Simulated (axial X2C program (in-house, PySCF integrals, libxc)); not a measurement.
# LvS⁺: EOM-EA-CCSD levels

Aim: EOM-EA-CCSD levels of LvS⁺, with spin–orbit coupling in the Hamiltonian from the start.

Computed with an in-house X2C program for linear molecules on PySCF integrals. Level: two-component X2C with atomic mean-field terms, Lv dyall-acv3z, S dyall-av3z.

All values are calculated.

### 1 The job

The input, task.json:

```json
{"zs": [116, 16], "q": 1, "bas": ["dyall-acv3z", "dyall-av3z"], "r0": 2.69, "eom": "ea", "thr": -1.0, "nmax": 92, "grid": [1, 0.96, 1.045, 0.92, 1.09, 1.15]}
```

Keys: zs atomic numbers; q charge; bas basis sets; r0 starting distance in Å; eom kind of EOM run; thr threshold in hartree for freezing inner shells (an s shell follows its p shell); nmax most natural virtual spinors; grid distances as factors.

The run is started by

```bash
$ python soeom_b.py task.json out
```

Nuclei are Gaussian, cores are contracted, and the Gaunt term is on.

### 2 EOM-EA-CCSD at 2.604 Å

The scan is centred on the PBE0 minimum at charge 1, found in a step that isn't shown, not on the typed r0.

Reference: the closed shell LvS²⁺ (its largest doubles pass 0.3, so it is a poor reference, and states led by higher excitations, spin-orbit partners among them, may be missing); 10 electrons correlated and 120 frozen, 92 virtual spinors; roots sought by Ω: 1/2: 5, 3/2: 4, 5/2: 2, 7/2: 1.

Output:

```text
two-component X2C + atomic mean field  HF
basis functions 260  fitting functions 1283  grid points 5086
iter        total energy     max residual
   1     -52505.335560094     4.36e+00
   2     -52505.393864510     2.91e-02
   3     -52505.395122371     2.64e-03
   4     -52505.395347036     1.91e-03
   5     -52505.395408793     6.20e-04
   6     -52505.395448051     3.67e-04
   7     -52505.395462912     2.49e-04
   8     -52505.395477159     1.81e-04
   9     -52505.395490256     7.55e-05
  10     -52505.395493774     1.65e-05
  11     -52505.395493903     4.49e-06
  12     -52505.395493907     1.40e-06
  13     -52505.395493907     6.14e-07
converged
one-electron -70892.39072900  Coulomb 18866.79141792  exact exchange -785.88451577  xc functional 0.00000000  nuclear repulsion 377.17085387  atomic mean-field constant -71.08252092
correlated 10  virtual 280  natural virtual 92  E(MP2) -0.180304311  MP2 remainder -0.023600546
iter   CCSD correlation   residual
   1     -0.181528784   1.51e-01
   2     -0.193810248   9.39e-02
   3     -0.197983271   6.06e-02
   4     -0.200212265   3.98e-02
   5     -0.201115080   2.05e-02
   6     -0.201420966   1.06e-02
   7     -0.201644738   7.01e-03
   8     -0.201680619   4.17e-03
   9     -0.201692442   2.39e-03
  10     -0.201715908   1.70e-03
  11     -0.201736875   1.31e-03
  12     -0.201744381   9.71e-04
  13     -0.201740792   6.88e-04
  14     -0.201741878   3.85e-04
  15     -0.201745808   2.23e-04
  16     -0.201751469   1.55e-04
  17     -0.201756821   1.10e-04
  18     -0.201760479   7.18e-05
  19     -0.201762146   4.49e-05
  20     -0.201762871   3.01e-05
  21     -0.201763087   2.03e-05
  22     -0.201763057   1.49e-05
  23     -0.201762976   1.27e-05
  24     -0.201762837   1.05e-05
  25     -0.201762773   7.67e-06
  26     -0.201762800   5.48e-06
  27     -0.201762909   3.78e-06
  28     -0.201763038   2.55e-06
  29     -0.201763131   1.63e-06
  30     -0.201763182   1.07e-06
  31     -0.201763206   6.99e-07
  32     -0.201763215   4.44e-07
(T) -0.010864397  T1 0.0161  D1 0.0224  max T2 0.315
EOM-EA-CCSD roots
2*Omega      energy/Eh   energy/eV  one-particle weight
    1      -0.50857720    -13.8391      0.876
    1      -0.39175192    -10.6601      0.917
    1      -0.34686003     -9.4385      0.009
    1      -0.33443430     -9.1004      0.014
    1      -0.32060142     -8.7240      0.002
    3      -0.44380821    -12.0766      0.911
    3      -0.37852816    -10.3003      0.010
    3      -0.33792090     -9.1953      0.000
    3      -0.32147731     -8.7478      0.006
    5      -0.35625331     -9.6941      0.000
    5      -0.31814187     -8.6571      0.001
    7      -0.32907821     -8.9547      0.000
```

T1 in the output is the amplitude norm over the root of the electron number; divide by √2 for the Lee–Taylor value.

```
  Ω  binding energy (eV)  above lowest (cm⁻¹)                          spinor  weight
1/2               13.839                    0              70% S pπ, 15% S pσ    0.88
3/2               12.077                14220              85% Lv pπ, 8% S dπ    0.91
1/2               10.660                25640  47% Lv pσ, 19% Lv pπ, 11% S pσ    0.92
```

It took 27 s on 1 thread of Arm Neoverse N1, shared host; peak memory 0.73 GiB.

### 3 EOM-EA-CCSD at 2.500 Å

```
  Ω  binding energy (eV)  above lowest (cm⁻¹)                          spinor  weight
1/2               14.061                    0              64% S pπ, 17% S pσ    0.89
3/2               12.084                15940              82% Lv pπ, 9% S dπ    0.91
1/2               10.440                29200  45% Lv pσ, 17% Lv pπ, 12% S pσ    0.88
```

Run time: 25 s. Hardware: 1 thread of Arm Neoverse N1, shared host; peak memory 0.78 GiB.

### 4 EOM-EA-CCSD at 2.721 Å

```
  Ω  binding energy (eV)  above lowest (cm⁻¹)                          spinor  weight
1/2               13.555                    0              76% S pπ, 12% S pσ    0.86
3/2               12.074                11950              87% Lv pπ, 6% S dπ    0.92
1/2               10.881                21570  48% Lv pσ, 22% Lv pπ, 11% S pσ    0.94
```

It took 30 s on 1 thread of Arm Neoverse N1, shared host; peak memory 0.87 GiB.

### 5 EOM-EA-CCSD at 2.396 Å

```
  Ω  binding energy (eV)  above lowest (cm⁻¹)                          spinor  weight
1/2               14.231                    0    58% S pπ, 19% S pσ, 8% Lv pπ    0.90
3/2               12.090                17270    79% Lv pπ, 10% S dπ, 6% S pπ    0.93
1/2               10.195                32550  43% Lv pσ, 15% Lv pπ, 13% S pσ    0.77
```

It took 25 s on 1 thread of Arm Neoverse N1, shared host; peak memory 0.87 GiB.

### 6 EOM-EA-CCSD at 2.838 Å

```
  Ω  binding energy (eV)  above lowest (cm⁻¹)                          spinor  weight
1/2               13.260                    0              80% S pπ, 10% S pσ    0.85
3/2               12.081                 9510                       90% Lv pπ    0.93
1/2               11.079                17590  50% Lv pσ, 23% Lv pπ, 10% S pσ    0.95
```

It took 26 s on 1 thread of Arm Neoverse N1, shared host; peak memory 0.87 GiB.

### 7 EOM-EA-CCSD at 2.995 Å

```
  Ω  binding energy (eV)  above lowest (cm⁻¹)                         spinor  weight
1/2               12.875                    0              84% S pπ, 8% S pσ    0.83
3/2               12.108                 6190                      92% Lv pπ    0.94
1/2               11.314                12590  52% Lv pσ, 25% Lv pπ, 9% S pσ    0.96
```

It took 27 s on 1 thread of Arm Neoverse N1, shared host; peak memory 0.87 GiB.

### 8 Curves of the states

Energies in eV from the lowest point of the lowest state; states are followed by energy order within each Ω.

```
R (Å)  (1)Ω=1/2  (1)Ω=3/2  (2)Ω=1/2
2.396    0.2582    2.3991    4.2939
2.500    0.0517    2.0286    3.6726
2.604    0.0000    1.7625    3.1790
2.721    0.0720    1.5534    2.7462
2.838    0.2376    1.4161    2.4183
2.995    0.5478    1.3153    2.1087
```

Constants where two fits of the minimum agree (masses 293.000 and 31.972 u; curves that fail this test are left out):

```
   state  Te (cm⁻¹)  Re (Å)  ωe (cm⁻¹)
(1)Ω=1/2          0   2.595        313
```

### 9 Results

```
                                     quantity                             value
                       lowest root at 2.604 Å                Ω = 1/2, 13.839 eV
next root with a one-particle weight over 0.6  Ω = 3/2, about 14220 cm⁻¹ higher
                          T1 of the reference                             0.011
                      lowest state, Re and ωe                 2.595 Å, 313 cm⁻¹
```

**Reading.** The added electron is bound by 13.84 eV in a spinor of 70% S pπ, 15% S pσ. With a reference this poor (T1 or doubles large) the levels aren't secure even in their order; roots led by higher excitations are left out, as are roots with a one-particle weight under 0.6, so the list is incomplete, and low states of that kind can be missing. T1 or the largest double amplitude of the reference is raised, which lowers the reliability.
